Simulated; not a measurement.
# TePtS3: a trial structure relaxed

The task: take a trial cell of TePtS3 to zero force and stress.

Method: DFT PBE, scalar-relativistic, plane waves, PAW.

### Step 1. The system as given

It takes space group Cmmm (No. 65, orthorhombic). The conventional cell has a = 6.802 Å, b = 6.894 Å, c = 4.563 Å, α = 90.00°, β = 90.00°, γ = 90.00°. Around Te (site symmetry mmm) lie 6 S at 2.28 to 2.42 Å. Pt (site symmetry mmm) is surrounded by 12 S at 3.33 to 3.45 Å. Around S (site symmetry 2/m) lie 2 Te at 2.42 Å and 4 Pt at 3.33 Å and 4 S at 3.33 Å. Around S (site symmetry mmm) lie 2 Te at 2.28 Å.

Structure file:

```xyz
5
Lattice="3.4008 -3.4470 0.0000 3.4008 3.4470 0.0000 0.0000 0.0000 4.5630" Properties=species:S:1:pos:R:3 pbc="T T T"
Te    3.4008    0.0000    0.0000
Pt    0.0000    0.0000    2.2815
S     1.7004   -1.7235    0.0000
S     1.7004    1.7235    0.0000
S     3.4008    0.0000    2.2815
```

A structure generator made this guess: species swapped into a database cell of KAgF3 (Cmmm, No. 65), with Pt on the K sites, Te on the Ag sites and S on the F sites. Its size is a rough estimate.

### Step 2. The guess as it stands, on a coarse mesh

File input.yaml:

```yaml
crystal:
  lattice:
    - [3.40079906, -3.44697874, 0.0]
    - [3.40079906, 3.44697874, 0.0]
    - [0.0, 0.0, 4.56298633]
  atoms:
    - { symbol: Te, position: [0.5, 0.5, 0.0] }
    - { symbol: Pt, position: [0.0, 0.0, 0.5] }
    - { symbol: S, position: [0.5, 0.0, 0.0] }
    - { symbol: S, position: [0.0, 0.5, 0.0] }
    - { symbol: S, position: [0.5, 0.5, 0.5] }
basis:
  ecutwfc: 420
kpoints:
  mp_grid: { grid: [4, 4, 4] }
hamiltonian:
  xc: pbe
scf:
  occupations: { method: gaussian, width: 0.1 }
  lower_state_search: "off"
output:
  forces: true
  stress: true
  eigenvalues: true
```

The run is started by

```sh
$ dft run input.yaml --threads 1 --pin off --max-ram 2560MiB --backend cpu --events-out ev --progress --plain --runs-dir out
```

What it wrote, cut to the lines that bear on the results:

```text
[...]
SCF converged after 6 iterations
Free energy (F): -22202.116286 eV
[...]
E sigma→0 (E₀):  -22202.095499 eV
Entropy (-TS):   -0.041574 eV (-8.315 meV/atom)
Fermi energy:    9.022599 eV
[...]
--- Forces (eV/Å), atoms counted from 1 ---
  atom   1  Te     0.00000000     0.00000000    -0.00000000
  atom   2  Pt     0.00000000     0.00000000     0.00000000
  atom   3  S      0.00000000    -0.00000000     0.00000000
  atom   4  S      0.00000000     0.00000000     0.00000000
  atom   5  S     -0.00000000     0.00000000     0.00000000
[...]
--- Stress (GPa, compression-positive) ---
       10.076365      -0.000000       0.000000
       -0.000000      10.405770      -0.000000
        0.000000      -0.000000      12.671358
  P = ⅓ Tr σ = 11.0512 GPa (110.512 kbar)
--- Band table (eV; the first three rows and the last of 21) ---
[...]
```

It took 4.3 s on 1 thread of Arm Neoverse V2, shared host; peak memory 0.38 GiB.

The probe gives pressure 11.1 GPa, largest force 0.00 eV/Å, gap on this mesh none (metal). A guess like this is first relaxed loosely on the coarse mesh.

### Step 3. Spin check on a coarse mesh

input.yaml: that of step 2 with these lines changed.

```diff
@@ -7,3 +7,3 @@
     - { symbol: Te, position: [0.5, 0.5, 0.0] }
-    - { symbol: Pt, position: [0.0, 0.0, 0.5] }
+    - { symbol: Pt, position: [0.0, 0.0, 0.5], spin: 1.0 }
     - { symbol: S, position: [0.5, 0.0, 0.0] }
@@ -24 +24,4 @@
   eigenvalues: true
+  populations: true
+magnetization:
+  spin_polarized: true
```

The run is started by

```sh
$ dft run input.yaml --threads 1 --pin off --max-ram 2560MiB --backend cpu --events-out ev --progress --plain --runs-dir out
```

What it wrote, cut to the lines that bear on the results:

```text
[...]
SCF converged after 18 iterations
Magnetization: 1.0122 μB (26.5061 up, 25.4939 down)
Absolute magnetization: 1.0435 μB (∫|ρ↑−ρ↓|, with the PAW one-centre terms)
Spin contamination: 0.0124 ħ² per cell (⟨S²⟩ above its minimum at these occupations)
[...]
       -0.000000      10.271095      -0.000000
        0.000000      -0.000000      13.379185
  P = ⅓ Tr σ = 11.2037 GPa (112.037 kbar)
--- Band table (eV; the first three rows and the last of 42) ---
[...]
--- Löwdin populations: 5 sites ---
  site symbol       q [e]    m [muB]
     0     Te     14.6151    -0.0154
     1     Pt     17.7272     0.5849
     2      S      6.4316     0.1652
     3      S      6.4316     0.1652
     4      S      6.3734     0.1184
  spilling = 0.008098 (of n_electrons = 52.000000)
```

Wall time 18 s (1 thread of Arm Neoverse V2, shared host); peak memory 0.43 GiB.

Per atom:

| atom | moment in the atom's sphere (μB) | Löwdin electrons |
| --- | --- | --- |
| Te1 | 0.00 | 14.62 |
| Pt2 | 0.60 | 17.73 |
| S3 | 0.12 | 6.43 |
| S4 | 0.12 | 6.43 |
| S5 | 0.08 | 6.37 |

The Löwdin counts miss 0.42 of the 52 electrons, which the atomic orbitals do not span, so they are no charges.

The same cell is solved with trial moments on Pt. The largest site moment that stays is 0.60 μB and the cell's total 1.01 μB. 

(Continued in part 2 of 3.)
